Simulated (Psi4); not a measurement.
# CCSD/def2-SVP (core potential) run of WH2O4 (SMILES [O]=[W](=[O])([OH])[OH])

Aim: the energy change on altering one bond length of WH2O4 at CCSD/def2-SVP (core potential), from 2 runs. 

Program for the calculation: Psi4 1.11.

### Step 1. The molecule

WH2O4 has 7 atoms, charge 0, and is taken as a singlet. As SMILES, `[O]=[W](=[O])([OH])[OH]`. The coordinates come from a PBE0-D4/def2-TZVP relaxation. This is one conformer, not always the lowest.

Bond lengths: O1–W2 1.704 Å, W2–O3 1.704 Å, W2–O4 1.881 Å, W2–O5 1.881 Å, O4–H6 0.960 Å, O5–H7 0.960 Å. Angles: O1–W2–O3 108.9°, O1–W2–O4 109.9°, O1–W2–O5 108.7°, O3–W2–O4 108.7°, O3–W2–O5 109.9°, O4–W2–O5 110.7°, W2–O4–H6 125.0°, W2–O5–H7 125.0°.

### Step 2. The energy at CCSD/def2-SVP (core potential)

Input file job.in:

```
memory 2200 mb

molecule mol {
  O
  W 1 1.70432
  O 2 1.704319 1 108.86557
  O 2 1.88119 3 108.70112 1 -119.70312
  O 2 1.881193 3 109.89948 1 118.94507
  H 4 0.959739 2 124.96904 3 128.95257
  H 5 0.959743 2 124.9656 3 9.91798
  units angstrom
  symmetry c1
  no_reorient
  no_com
}

set basis def2-SVP
set puream true
set e_convergence 1e-09
set d_convergence 1e-08
set scf_type pk
set num_frozen_docc 4

result = energy('ccsd')
print_variables()
```

Run with:

```console
psi4 -i job.in -o job.out -n 1
```

job.out:

```text
[...]
    !!!  WARNING: ECP capability is in beta. Please check occupations closely.  !!!
[...]
  Running in c1 symmetry.
[...]
  Nuclear repulsion =  223.985914785337428
[...]
  Multiplicity = 1
[...]
  Nalpha       = 24
  Nbeta        = 24
[...]
    Number of basis functions: 98
[...]
   @RHF iter   1:  -366.27403586523366   -1.48353e+00   1.20295e-02 DIIS/ADIIS
[...]
   @RHF iter  17:  -366.87925356387268   -3.12639e-12   5.05582e-09 DIIS
[...]
    Orbital Energies [Eh]
    ---------------------
    Doubly Occupied:
       1A    -20.608175     2A    -20.608139     3A    -20.579582
       4A    -20.579545     5A     -3.609368     6A     -2.108690
       7A     -2.097914     8A     -2.086773     9A     -1.351550
      10A     -1.338685    11A     -1.243612    12A     -1.224081
      13A     -0.750637    14A     -0.750347    15A     -0.627418
      16A     -0.625988    17A     -0.619184    18A     -0.598227
      19A     -0.564486    20A     -0.548370    21A     -0.526450
      22A     -0.512951    23A     -0.496673    24A     -0.480332
[...]
  @RHF Final Energy:  -366.87925356387268
   => Energetics <=
    Nuclear Repulsion Energy =            223.9859147853374282
    One-Electron Energy =                -972.6559813230912823
    Two-Electron Energy =                 381.7908129738812022
    Total Energy =                       -366.8792535638726804
[...]
 Multipole Moments:
 ------------------------------------------------------------------------------------
     Multipole            Electronic (a.u.)      Nuclear  (a.u.)        Total (a.u.)
 ------------------------------------------------------------------------------------
 L = 1.  Multiply by 2.5417464519 to convert [e a0] to [Debye]
 Dipole X            :          0.0018060           -0.0016057            0.0002003
 Dipole Y            :         -2.9646041            4.0461515            1.0815475
 Dipole Z            :         -2.1203569            2.8938173            0.7734604
 Magnitude           :                                                    1.3296563
[...]
      * MP2 total energy                      = -368.027269209948827
[...]
      * CCSD total energy                     = -367.968664642828969
[...]
```

It took 2 min on 1 thread of AMD EPYC 7B13 (Zen 3), shared host; peak memory 0.75 GiB.

### Step 3. The distorted shape at the same level

Input file input.json:

```json
{
 "schema_name": "qcschema_input",
 "schema_version": 1,
 "molecule": {
  "schema_name": "qcschema_molecule",
  "schema_version": 2,
  "symbols": ["O", "W", "O", "O", "O", "H", "H"],
  "geometry": [-3.51869083, 2.09866369, -1.10896121, -1.00340867, 0.1003728, -0.8785658, 1.58464874, 1.29017272, 3.02344842, -2.1458048, -3.24595422, -0.51171327, 0.99095159, 0.43691413, -3.8020666, -3.86536109, -3.78547103, -0.7150667, 2.7814482, 0.72564538, -3.81125067],
  "molecular_charge": 0,
  "molecular_multiplicity": 1,
  "fix_symmetry": "c1",
  "fix_com": true,
  "fix_orientation": true
 },
 "driver": "energy",
 "model": {
  "method": "ccsd",
  "basis": "def2-SVP"
 },
 "keywords": {
  "reference": "rhf",
  "puream": true,
  "e_convergence": 1e-09,
  "d_convergence": 1e-08,
  "scf_type": "pk",
  "num_frozen_docc": 4
 }
}
```

Run with:

```console
psi4 --qcschema input.json -n 1 --memory 2200MB
```

stdout:

```text
[...]
    !!!  WARNING: ECP capability is in beta. Please check occupations closely.  !!!
[...]
  Running in c1 symmetry.
[...]
  Nuclear repulsion =  204.921491133512404
[...]
  Multiplicity = 1
[...]
  Nalpha       = 24
  Nbeta        = 24
[...]
    Number of basis functions: 98
[...]
   @RHF iter   1:  -365.56207147285500   -1.18706e+00   1.38595e-02 ADIIS/DIIS
[...]
   @RHF iter  35:  -366.64378526374077   -2.23395e-11   7.73892e-09 DIIS
[...]
    Orbital Energies [Eh]
    ---------------------
    Doubly Occupied:
       1A    -20.626378     2A    -20.619698     3A    -20.611541
       4A    -20.580516     5A     -3.607322     6A     -2.108030
       7A     -2.091219     8A     -2.064512     9A     -1.361445
      10A     -1.349023    11A     -1.253594    12A     -1.141302
      13A     -0.763798    14A     -0.751208    15A     -0.634604
      16A     -0.628031    17A     -0.601077    18A     -0.573318
      19A     -0.559926    20A     -0.552944    21A     -0.529865
      22A     -0.466699    23A     -0.466429    24A     -0.363446
[...]
  @RHF Final Energy:  -366.64378526374077
   => Energetics <=
    Nuclear Repulsion Energy =            204.9214911335124043
    One-Electron Energy =                -934.5186991532372076
    Two-Electron Energy =                 362.9534227559840360
    Total Energy =                       -366.6437852637407673
[...]
 Multipole Moments:
 ------------------------------------------------------------------------------------
     Multipole            Electronic (a.u.)      Nuclear  (a.u.)        Total (a.u.)
 ------------------------------------------------------------------------------------
 L = 1.  Multiply by 2.5417464519 to convert [e a0] to [Debye]
 Dipole X            :         39.8980052          -39.8427967            0.0552085
 Dipole Y            :         -4.0675842            2.9837641           -1.0838201
 Dipole Z            :         34.8890923          -36.0205798           -1.1314875
 Magnitude           :                                                    1.5677940
[...]
      * MP2 total energy                      = -367.753103730389114
[...]
      * CCSD total energy                     = -367.760343900830833
[...]
```

The result, in JSON:

```text
{
 "driver": "energy",
 "model": {
  "method": "ccsd",
  "basis": "def2-SVP"
 },
 "success": true,
 "return_result": -367.76034390083083,
 "properties": {
  "calcinfo_nbasis": 98,
  "calcinfo_nmo": 98,
  "calcinfo_nalpha": 24,
  "calcinfo_nbeta": 24,
  "calcinfo_natom": 7,
  "nuclear_repulsion_energy": 204.9214911335124,
  "return_energy": -367.76034390083083,
  "scf_one_electron_energy": -934.5186991532372,
  "scf_two_electron_energy": 362.95342275598404,
  "scf_dipole_moment": [0.05520853978175211, -1.0838200827782551, -1.1314875280216725],
  "scf_total_energy": -366.64378526374077,
  "scf_iterations": 35,
  "mp2_same_spin_correlation_energy": -0.3214565839113095,
  "mp2_opposite_spin_correlation_energy": -0.7878618827415693,
  "mp2_singles_energy": -6.743145652189558e-27,
  "mp2_doubles_energy": -1.1093184666528788,
  "mp2_correlation_energy": -1.1093184666528788,
  "mp2_total_energy": -367.7531037303891,
  "ccsd_same_spin_correlation_energy": -0.2855923493665292,
  "ccsd_opposite_spin_correlation_energy": -0.8309662877280716,
  "ccsd_singles_energy": 0.0,
  "ccsd_doubles_energy": -1.1165586370946008,
  "ccsd_correlation_energy": -1.116558637094601,
  "ccsd_total_energy": -367.76034390083083,
  "ccsd_iterations": 42
 }
}
```

Wall time 3.4 min (1 thread of AMD EPYC 7B13 (Zen 3), shared host); peak memory 0.76 GiB.

### Step 4. Results

Level: CCSD/def2-SVP (core potential), 4 core orbitals frozen.

| quantity | value |
| --- | --- |
| first shape: total energy | -367.96866 Eh |
| first shape: HOMO energy (Hartree–Fock orbitals) | -13.07 eV |
| first shape: LUMO energy (Hartree–Fock orbitals) | 1.92 eV |
| first shape: HOMO–LUMO gap (Hartree–Fock orbitals) | 14.99 eV |
| first shape: correlation energy (4 core orbitals frozen) | -1089.4 mEh |
| first shape: T1 diagnostic | 0.022 |
| distorted shape: total energy | -367.76034 Eh |
| distorted shape: HOMO energy (Hartree–Fock orbitals) | -9.89 eV |
| distorted shape: LUMO energy (Hartree–Fock orbitals) | 0.50 eV |
| distorted shape: HOMO–LUMO gap (Hartree–Fock orbitals) | 10.39 eV |
| distorted shape: correlation energy (4 core orbitals frozen) | -1116.6 mEh |
| distorted shape: T1 diagnostic | 0.087 |
| energy change with the W2–O3 bond stretched from 1.704 to 2.556 Å | 5.669 eV |

With the W2–O3 bond stretched from 1.704 to 2.556 Å the energy rises by 5.67 eV (547 kJ/mol). The first shape isn't relaxed at this level, so the change isn't measured from a minimum. A restricted reference can't describe the breaking bond well at this length. The T1 diagnostic (distorted shape) of 0.087 is above the customary mark for such species, so a single reference may not serve.
